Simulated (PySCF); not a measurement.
**CH₁₀GeSi₂: core binding energies at several levels of theory**

How much do the core binding energies of CH₁₀GeSi₂ (`[SiH3]C[SiH2][GeH3]`) depend on the level of theory, and what does each level cost?

Computed with PySCF 2.14.0, with density-fitted response routines of our own, on a single molecule in the gas phase. Atoms count from 0, in the outputs and in this text.

### Step 1. The molecule as given

14 atoms, charge 0, multiplicity 1; geometry from: GFN2-xTB. The atoms were then displaced at random by about 0.01 Å, so the start is not that level's minimum.

Bonds of the start (Å): Si0–C1 1.88, C1–Si2 1.89, Si2–Ge3 2.37, Si0–H4 1.49, Si0–H5 1.47, Si0–H6 1.46, C1–H7 1.08, C1–H8 1.09, Si2–H9 1.45, Si2–H10 1.47, Ge3–H11 1.51, Ge3–H12 1.52, Ge3–H13 1.45.

### Step 2. Relaxing the molecule at PBE0-D3(BJ)/def2-SVP

Job settings and geometry (Å):

```
{"job": {"xc": "PBE0", "basis": "def2-SVP", "d3": "d3bj", "grid": 1, "shake": 0.01, "kind": "geom"}, "charge": 0, "multiplicity": 1}
Si    -1.967020     0.188910     0.513710
C     -0.913330    -0.914940    -0.580110
Si     0.709900    -0.140670    -1.160680
Ge     2.057010     0.485450     0.685860
H     -2.315300     1.432830    -0.236020
H     -3.231260    -0.487200     0.843620
H     -1.249920     0.547290     1.737720
H     -1.463790    -1.210070    -1.459250
H     -0.690920    -1.819370    -0.004720
H      0.450460     1.030510    -1.982780
H      1.462920    -1.105950    -1.969230
H      2.052200    -0.486620     1.844310
H      1.621640     1.784990     1.347500
H      3.470270     0.679760     0.412320
```

Command:

```bash
> OMP_NUM_THREADS=1 python probes_run.py task.json out
```

This one command runs all jobs of the session in turn.

Standard output:

```text
step   0  E = -2699.07302836  max force = 0.034199
step   1  E = -2699.07976836  max force = 0.012071
step   2  E = -2699.08049982  max force = 0.002978
step   3  E = -2699.08053498  max force = 0.000315
step   4  E = -2699.08054070  max force = 0.000342
optimisation converged
```

Run time: 58 s. Hardware: 1 thread of Arm Neoverse N1, shared host; peak memory 0.53 GiB.

The steps of the relaxation:

```
step  energy from step 0 (eV)  largest force component (eV/Å)
   0                   0.0000                          1.7586
   1                  -0.1834                          0.6207
   2                  -0.2033                          0.1531
   3                  -0.2043                          0.0162
   4                  -0.2044                          0.0176
```

Close pairs (by a distance rule), those that changed most:

```
   bond  before (Å)  after (Å)  change (Å)
Ge3–H13       1.453      1.540      +0.087
 Si2–H9       1.454      1.497      +0.043
 Si0–H6       1.463      1.496      +0.033
Si2–H10       1.467      1.497      +0.030
Ge3–H11       1.512      1.542      +0.030
  C1–H7       1.078      1.104      +0.025
 Si0–H5       1.471      1.495      +0.024
Ge3–H12       1.522      1.541      +0.019
```

The final coordinates are the input of the step that follows.

```
                         at the end point                value
  point group (found at 0.08 Å tolerance)                   C1
rotational constants (GHz, main isotopes)  4.123, 1.119, 0.938
                        dipole moment (D)                 0.99
```

### Step 3. X-ray photoelectron lines: SCAN, X2C

Job settings and geometry (Å):

```
{"job": {"kind": "xps"}, "charge": 0, "multiplicity": 1}
Si    -1.713335     0.300069     0.769715
C     -0.618718    -0.830086    -0.262359
Si     1.036772    -0.089625    -0.785250
Ge     2.333597     0.553751     1.112242
H     -2.008675     1.561832     0.023794
H     -3.006236    -0.370992     1.107472
H     -1.018776     0.659762     2.044818
H     -1.169321    -1.131597    -1.170144
H     -0.424071    -1.750560     0.314853
H      0.806337     1.117095    -1.640738
H      1.817605    -1.080877    -1.591549
H      2.266912    -0.534043     2.203442
H      1.815004     1.871137     1.719756
H      3.810174     0.753398     0.723996
```

Method: delta-SCF UKS SCAN, pcX-2 on the ionised atom, pcseg-1 elsewhere, spin-free X2C.

Standard output:

```text
ground state, core basis on atom 0 (Si), 169 functions
  cycle   1  E = -2718.18695095  |g| = 4.18e-01
  cycle   2  E = -2718.13410585  |g| = 5.74e-01
  cycle   3  E = -2718.23084544  |g| = 6.33e-02
  cycle   4  E = -2718.23223967  |g| = 1.59e-02
  cycle   5  E = -2718.23232841  |g| = 4.70e-03
  cycle   6  E = -2718.23233587  |g| = 1.03e-03
  cycle   7  E = -2718.23233963  |g| = 2.72e-04
  E(ground) = -2718.38634401 Eh
hole in Si 1s of atom 0
  cycle   1  E = -2649.30769336  |g| = 4.35e+00
  cycle   2  E = -2649.48280839  |g| = 2.08e+00
  cycle   3  E = -2650.10980549  |g| = 6.39e-01
  cycle   4  E = -2650.33907350  |g| = 2.10e-01
  cycle   5  E = -2650.36606025  |g| = 5.34e-02
  cycle   6  E = -2650.36714076  |g| = 3.39e-02
  cycle   7  E = -2650.36781429  |g| = 9.49e-03
  cycle   8  E = -2650.36786297  |g| = 2.56e-03
  cycle   9  E = -2650.36787143  |g| = 5.04e-04
  cycle  10  E = -2650.36787054  |g| = 1.68e-04
  E(ion) = -2650.52985566 Eh   <S^2> = 0.7524   hole on atom = 1.000   binding energy = 1846.469 eV
hole in Si 2p of atom 0
  cycle   1  E = -2713.96686213  |g| = 1.23e+00
  cycle   2  E = -2713.88757465  |g| = 1.04e+00
  cycle   3  E = -2714.26679964  |g| = 1.91e-01
  cycle   4  E = -2714.28934833  |g| = 6.69e-02
  cycle   5  E = -2714.29178335  |g| = 3.01e-02
  cycle   6  E = -2714.29234653  |g| = 7.97e-03
  cycle   7  E = -2714.29237961  |g| = 2.56e-03
  cycle   8  E = -2714.29238464  |g| = 4.69e-04
  E(ion) = -2714.45781275 Eh   <S^2> = 0.7523   hole on atom = 1.002   binding energy = 106.901 eV
  2p3/2 = 106.698 eV   2p1/2 = 107.321 eV
ground state, core basis on atom 1 (C), 158 functions
  cycle   1  E = -2718.13932567  |g| = 6.03e-02
  cycle   2  E = -2718.13934522  |g| = 2.24e-02
  cycle   3  E = -2718.13941588  |g| = 1.72e-02
  cycle   4  E = -2718.13949736  |g| = 4.27e-03
  cycle   5  E = -2718.13949923  |g| = 4.14e-04
  E(ground) = -2718.33458388 Eh
hole in C 1s of atom 1
  cycle   1  E = -2706.89445144  |g| = 1.51e+00
  cycle   2  E = -2706.08798856  |g| = 1.87e+00
  cycle   3  E = -2707.42933053  |g| = 3.41e-01
  cycle   4  E = -2707.47868837  |g| = 9.53e-02
  cycle   5  E = -2707.48348584  |g| = 2.79e-02
  cycle   6  E = -2707.48398843  |g| = 6.20e-03
  cycle   7  E = -2707.48401879  |g| = 1.94e-03
  cycle   8  E = -2707.48402389  |g| = 8.54e-04
  cycle   9  E = -2707.48402242  |g| = 3.71e-04
  E(ion) = -2707.67761099 Eh   <S^2> = 0.7684   hole on atom = 1.000   binding energy = 289.991 eV
ground state, core basis on atom 2 (Si), 169 functions
  cycle   1  E = -2718.23196678  |g| = 2.86e-01
  cycle   2  E = -2718.23201957  |g| = 3.20e-02
  cycle   3  E = -2718.23196868  |g| = 2.56e-02
  cycle   4  E = -2718.23208222  |g| = 8.64e-03
  cycle   5  E = -2718.23210282  |g| = 7.73e-04
  cycle   6  E = -2718.23210387  |g| = 1.26e-04
  E(ground) = -2718.38579120 Eh
hole in Si 1s of atom 2
  cycle   1  E = -2649.30265023  |g| = 4.35e+00
  cycle   2  E = -2649.28752300  |g| = 2.18e+00
  cycle   3  E = -2649.91301020  |g| = 8.01e-01
  cycle   4  E = -2650.32700009  |g| = 2.72e-01
  cycle   5  E = -2650.37864802  |g| = 3.15e-02
  cycle   6  E = -2650.37895072  |g| = 1.29e-02
  cycle   7  E = -2650.37901791  |g| = 9.28e-03
  cycle   8  E = -2650.37906943  |g| = 2.15e-03
  cycle   9  E = -2650.37907402  |g| = 4.36e-04
  E(ion) = -2650.54067907 Eh   <S^2> = 0.7525   hole on atom = 1.000   binding energy = 1846.160 eV
hole in Si 2p of atom 2
  cycle   1  E = -2713.96208378  |g| = 1.24e+00
  cycle   2  E = -2713.71641921  |g| = 1.18e+00
  cycle   3  E = -2714.25085780  |g| = 2.56e-01
  cycle   4  E = -2714.29823925  |g| = 7.43e-02
  cycle   5  E = -2714.30196679  |g| = 1.62e-02
  cycle   6  E = -2714.30207739  |g| = 9.82e-03
  cycle   7  E = -2714.30213405  |g| = 1.51e-03
  cycle   8  E = -2714.30213523  |g| = 3.45e-04
  E(ion) = -2714.46732214 Eh   <S^2> = 0.7522   hole on atom = 1.002   binding energy = 106.627 eV
  2p3/2 = 106.424 eV   2p1/2 = 107.047 eV
```

It took 48 s on 1 thread of Arm Neoverse N1, shared host; peak memory 0.59 GiB.

The holes in one table. −ε is the ground-state orbital energy:

```
       hole  stands for                   environment  ΔSCF (eV; 2p as the shell's mean)  −ε (eV)   ⟨S²⟩
Si1s on Si0         Si0      silicon bonded to C, 3 H                            1846.47   1793.3  0.752
Si2p on Si0         Si0      silicon bonded to C, 3 H                             106.91     96.2  0.752
  C1s on C1          C1        sp3 CH2 bonded to 2 Si                             289.99    273.6  0.768
Si1s on Si2         Si2  silicon bonded to C, Ge, 2 H                            1846.16   1793.5  0.752
Si2p on Si2         Si2  silicon bonded to C, Ge, 2 H                             106.63     96.3  0.752
```

With the spin-orbit splitting: Si0 2p3/2 106.70, 2p1/2 107.32 eV; Si2 2p3/2 106.42, 2p1/2 107.05 eV. The table gives each 2p level as the mean over the whole 2p shell (two parts 2p3/2, one part 2p1/2), which differs a little from the single hole in the log.

### Step 4. Core-electron binding energies: B3LYP, X2C

Settings changed since step 3:

```diff
@@ -1,2 +1,2 @@
-{"job": {"kind": "xps"}, "charge": 0, "multiplicity": 1}
+{"job": {"kind": "xps", "xc": "B3LYP"}, "charge": 0, "multiplicity": 1}
 Si    -1.713335     0.300069     0.769715
```

With the program's defaults for keys left out, this is: delta-SCF UKS B3LYP, pcX-2 on the ionised atom, pcseg-1 elsewhere, spin-free X2C.

Standard output:

```text
ground state, core basis on atom 0 (Si), 169 functions
  cycle   1  E = -2718.33884806  |g| = 3.36e-01
  cycle   2  E = -2718.31931665  |g| = 4.17e-01
  cycle   3  E = -2718.36698072  |g| = 4.50e-02
  cycle   4  E = -2718.36759817  |g| = 1.02e-02
  cycle   5  E = -2718.36763436  |g| = 2.58e-03
  cycle   6  E = -2718.36763802  |g| = 4.30e-04
  E(ground) = -2718.37139430 Eh
hole in Si 1s of atom 0
  cycle   1  E = -2649.48050163  |g| = 4.39e+00
  cycle   2  E = -2649.86753169  |g| = 1.97e+00
  cycle   3  E = -2650.41952699  |g| = 5.15e-01
  cycle   4  E = -2650.54179816  |g| = 1.71e-01
  cycle   5  E = -2650.55891929  |g| = 4.38e-02
  cycle   6  E = -2650.55997929  |g| = 1.20e-02
  cycle   7  E = -2650.56005725  |g| = 2.23e-03
  cycle   8  E = -2650.56006034  |g| = 3.35e-04
  E(ion) = -2650.56380143 Eh   <S^2> = 0.7518   hole on atom = 1.000   binding energy = 1845.139 eV
hole in Si 2p of atom 0
  cycle   1  E = -2714.10911714  |g| = 1.22e+00
  cycle   2  E = -2714.14401676  |g| = 9.52e-01
  cycle   3  E = -2714.42833996  |g| = 1.28e-01
  cycle   4  E = -2714.43772604  |g| = 5.12e-02
  cycle   5  E = -2714.43908550  |g| = 2.11e-02
  cycle   6  E = -2714.43934996  |g| = 2.60e-03
  cycle   7  E = -2714.43935217  |g| = 5.99e-04
  cycle   8  E = -2714.43935250  |g| = 2.15e-04
  E(ion) = -2714.44312611 Eh   <S^2> = 0.7523   hole on atom = 1.002   binding energy = 106.894 eV
  2p3/2 = 106.691 eV   2p1/2 = 107.309 eV
ground state, core basis on atom 1 (C), 158 functions
  cycle   1  E = -2718.30140218  |g| = 4.37e-02
  cycle   2  E = -2718.30137757  |g| = 2.06e-02
  cycle   3  E = -2718.30143150  |g| = 1.63e-02
  cycle   4  E = -2718.30150209  |g| = 2.32e-03
  cycle   5  E = -2718.30150526  |g| = 1.54e-04
  E(ground) = -2718.30495436 Eh
hole in C 1s of atom 1
  cycle   1  E = -2707.06284919  |g| = 1.52e+00
  cycle   2  E = -2706.42301145  |g| = 1.81e+00
  cycle   3  E = -2707.61140926  |g| = 2.71e-01
  cycle   4  E = -2707.64285996  |g| = 5.61e-02
  cycle   5  E = -2707.64453587  |g| = 1.19e-02
  cycle   6  E = -2707.64463106  |g| = 2.35e-03
  cycle   7  E = -2707.64463585  |g| = 9.04e-04
  cycle   8  E = -2707.64463713  |g| = 3.79e-04
  E(ion) = -2707.64817335 Eh   <S^2> = 0.7602   hole on atom = 1.000   binding energy = 289.986 eV
ground state, core basis on atom 2 (Si), 169 functions
  cycle   1  E = -2718.36662783  |g| = 1.64e-01
  cycle   2  E = -2718.36668781  |g| = 3.61e-02
  cycle   3  E = -2718.36671594  |g| = 2.39e-02
  cycle   4  E = -2718.36681927  |g| = 6.27e-03
  cycle   5  E = -2718.36683047  |g| = 8.04e-04
  cycle   6  E = -2718.36682999  |g| = 5.18e-05
  E(ground) = -2718.37052964 Eh
hole in Si 1s of atom 2
  cycle   1  E = -2649.47554005  |g| = 4.39e+00
  cycle   2  E = -2649.69201698  |g| = 2.07e+00
  cycle   3  E = -2650.30389733  |g| = 6.54e-01
  cycle   4  E = -2650.53885192  |g| = 2.24e-01
  cycle   5  E = -2650.57223180  |g| = 2.38e-02
  cycle   6  E = -2650.57232707  |g| = 1.91e-02
  cycle   7  E = -2650.57253383  |g| = 2.09e-03
  cycle   8  E = -2650.57253519  |g| = 3.71e-04
  E(ion) = -2650.57621748 Eh   <S^2> = 0.7519   hole on atom = 1.000   binding energy = 1844.777 eV
hole in Si 2p of atom 2
  cycle   1  E = -2714.10400610  |g| = 1.23e+00
  cycle   2  E = -2714.01950211  |g| = 1.07e+00
  cycle   3  E = -2714.42726622  |g| = 1.77e-01
  cycle   4  E = -2714.44832464  |g| = 5.65e-02
  cycle   5  E = -2714.45025861  |g| = 1.69e-02
  cycle   6  E = -2714.45042244  |g| = 2.49e-03
  cycle   7  E = -2714.45042380  |g| = 6.02e-04
  cycle   8  E = -2714.45042630  |g| = 2.17e-04
  E(ion) = -2714.45410214 Eh   <S^2> = 0.7530   hole on atom = 1.002   binding energy = 106.571 eV
  2p3/2 = 106.352 eV   2p1/2 = 106.970 eV
```

Run time: 69 s. Hardware: 1 thread of Arm Neoverse N1, shared host; peak memory 0.68 GiB.

Binding energies by hole, beside the orbital energy of the ground state; the difference holds orbital relaxation and, for a density functional, its self-interaction error:

```
       hole  stands for                   environment  ΔSCF (eV; 2p as the shell's mean)  −ε (eV)   ⟨S²⟩
Si1s on Si0         Si0      silicon bonded to C, 3 H                            1845.14   1802.9  0.752
Si2p on Si0         Si0      silicon bonded to C, 3 H                             106.90     98.8  0.752
  C1s on C1          C1        sp3 CH2 bonded to 2 Si                             289.99    276.9  0.760
Si1s on Si2         Si2  silicon bonded to C, Ge, 2 H                            1844.78   1803.0  0.752
Si2p on Si2         Si2  silicon bonded to C, Ge, 2 H                             106.56     98.9  0.753
```

With the spin-orbit splitting: Si0 2p3/2 106.69, 2p1/2 107.31 eV; Si2 2p3/2 106.35, 2p1/2 106.97 eV. The table gives each 2p level as the mean over the whole 2p shell (two parts 2p3/2, one part 2p1/2), which differs a little from the single hole in the log.

### Step 5. Core holes by ΔSCF: PBE0, X2C

Settings changed since step 4:

```diff
@@ -1,2 +1,2 @@
-{"job": {"kind": "xps", "xc": "B3LYP"}, "charge": 0, "multiplicity": 1}
+{"job": {"kind": "xps", "xc": "PBE0"}, "charge": 0, "multiplicity": 1}
 Si    -1.713335     0.300069     0.769715
```

Level: delta-SCF UKS PBE0, pcX-2 on the ionised atom, pcseg-1 elsewhere, spin-free X2C.

Standard output:

```text
ground state, core basis on atom 0 (Si), 169 functions
  cycle   1  E = -2717.67593510  |g| = 2.84e-01
  cycle   2  E = -2717.66780662  |g| = 3.21e-01
  cycle   3  E = -2717.69582932  |g| = 3.59e-02
  cycle   4  E = -2717.69621182  |g| = 7.87e-03
  cycle   5  E = -2717.69622879  |g| = 1.78e-03
  cycle   6  E = -2717.69622934  |g| = 3.18e-04
  E(ground) = -2717.69927011 Eh
hole in Si 1s of atom 0
  cycle   1  E = -2648.84090128  |g| = 4.38e+00
  cycle   2  E = -2649.33890578  |g| = 1.84e+00
  cycle   3  E = -2649.81756117  |g| = 4.45e-01
  cycle   4  E = -2649.90778897  |g| = 1.43e-01
  cycle   5  E = -2649.91980915  |g| = 3.33e-02
  cycle   6  E = -2649.92042382  |g| = 8.94e-03
  cycle   7  E = -2649.92046937  |g| = 1.63e-03
  cycle   8  E = -2649.92046979  |g| = 2.98e-04
  E(ion) = -2649.92350698 Eh   <S^2> = 0.7519   hole on atom = 1.000   binding energy = 1844.272 eV
hole in Si 2p of atom 0
  cycle   1  E = -2713.45130851  |g| = 1.22e+00
  cycle   2  E = -2713.53395262  |g| = 8.76e-01
  cycle   3  E = -2713.77219725  |g| = 1.14e-01
  cycle   4  E = -2713.77963203  |g| = 4.35e-02
  cycle   5  E = -2713.78064770  |g| = 1.66e-02
  cycle   6  E = -2713.78081050  |g| = 2.27e-03
  cycle   7  E = -2713.78081351  |g| = 6.21e-04
  cycle   8  E = -2713.78081411  |g| = 2.26e-04
  E(ion) = -2713.78387333 Eh   <S^2> = 0.7528   hole on atom = 1.002   binding energy = 106.543 eV
  2p3/2 = 106.341 eV   2p1/2 = 106.957 eV
ground state, core basis on atom 1 (C), 158 functions
  cycle   1  E = -2717.63115895  |g| = 5.83e-02
  cycle   2  E = -2717.63115157  |g| = 1.58e-02
  cycle   3  E = -2717.63114368  |g| = 1.70e-02
  cycle   4  E = -2717.63122157  |g| = 1.37e-03
  cycle   5  E = -2717.63122223  |g| = 9.46e-05
  E(ground) = -2717.63400030 Eh
hole in C 1s of atom 1
  cycle   1  E = -2706.40898214  |g| = 1.52e+00
  cycle   2  E = -2705.91435008  |g| = 1.69e+00
  cycle   3  E = -2706.96009993  |g| = 2.60e-01
  cycle   4  E = -2706.98970603  |g| = 4.95e-02
  cycle   5  E = -2706.99101260  |g| = 1.02e-02
  cycle   6  E = -2706.99108465  |g| = 2.37e-03
  cycle   7  E = -2706.99109134  |g| = 9.74e-04
  cycle   8  E = -2706.99109222  |g| = 3.91e-04
  E(ion) = -2706.99392772 Eh   <S^2> = 0.7636   hole on atom = 1.000   binding energy = 289.531 eV
ground state, core basis on atom 2 (Si), 169 functions
  cycle   1  E = -2717.69558267  |g| = 2.08e-01
  cycle   2  E = -2717.69560106  |g| = 2.91e-02
  cycle   3  E = -2717.69557383  |g| = 2.62e-02
  cycle   4  E = -2717.69572808  |g| = 4.81e-03
  cycle   5  E = -2717.69573360  |g| = 4.99e-04
  E(ground) = -2717.69873553 Eh
hole in Si 1s of atom 2
  cycle   1  E = -2648.83455960  |g| = 4.39e+00
  cycle   2  E = -2649.18884498  |g| = 1.93e+00
  cycle   3  E = -2649.73200437  |g| = 5.69e-01
  cycle   4  E = -2649.90826094  |g| = 1.84e-01
  cycle   5  E = -2649.93091968  |g| = 1.93e-02
  cycle   6  E = -2649.93100880  |g| = 1.41e-02
  cycle   7  E = -2649.93112246  |g| = 1.57e-03
  cycle   8  E = -2649.93112537  |g| = 3.39e-04
  E(ion) = -2649.93410607 Eh   <S^2> = 0.7520   hole on atom = 1.000   binding energy = 1843.969 eV
hole in Si 2p of atom 2
  cycle   1  E = -2713.44515691  |g| = 1.23e+00
  cycle   2  E = -2713.42942112  |g| = 9.82e-01
  cycle   3  E = -2713.77218528  |g| = 1.58e-01
  cycle   4  E = -2713.78908204  |g| = 4.75e-02
  cycle   5  E = -2713.79046526  |g| = 1.33e-02
  cycle   6  E = -2713.79056539  |g| = 2.25e-03
  cycle   7  E = -2713.79056901  |g| = 6.35e-04
  cycle   8  E = -2713.79057006  |g| = 2.35e-04
  E(ion) = -2713.79354991 Eh   <S^2> = 0.7536   hole on atom = 1.002   binding energy = 106.266 eV
  2p3/2 = 106.047 eV   2p1/2 = 106.663 eV
```

Run time: 67 s. Hardware: 1 thread of Arm Neoverse N1, shared host; peak memory 0.76 GiB.

Binding energies by hole, beside the orbital energy of the ground state; the difference holds orbital relaxation and, for a density functional, its self-interaction error:

```
       hole  stands for                   environment  ΔSCF (eV; 2p as the shell's mean)  −ε (eV)   ⟨S²⟩
Si1s on Si0         Si0      silicon bonded to C, 3 H                            1844.27   1806.6  0.752
Si2p on Si0         Si0      silicon bonded to C, 3 H                             106.55     99.5  0.753
  C1s on C1          C1        sp3 CH2 bonded to 2 Si                             289.53    278.4  0.764
Si1s on Si2         Si2  silicon bonded to C, Ge, 2 H                            1843.97   1806.8  0.752
Si2p on Si2         Si2  silicon bonded to C, Ge, 2 H                             106.25     99.6  0.754
```

With the spin-orbit splitting: Si0 2p3/2 106.34, 2p1/2 106.96 eV; Si2 2p3/2 106.05, 2p1/2 106.66 eV. The table gives each 2p level as the mean over the whole 2p shell (two parts 2p3/2, one part 2p1/2), which differs a little from the single hole in the log.

(Continued in part 2 of 3.)
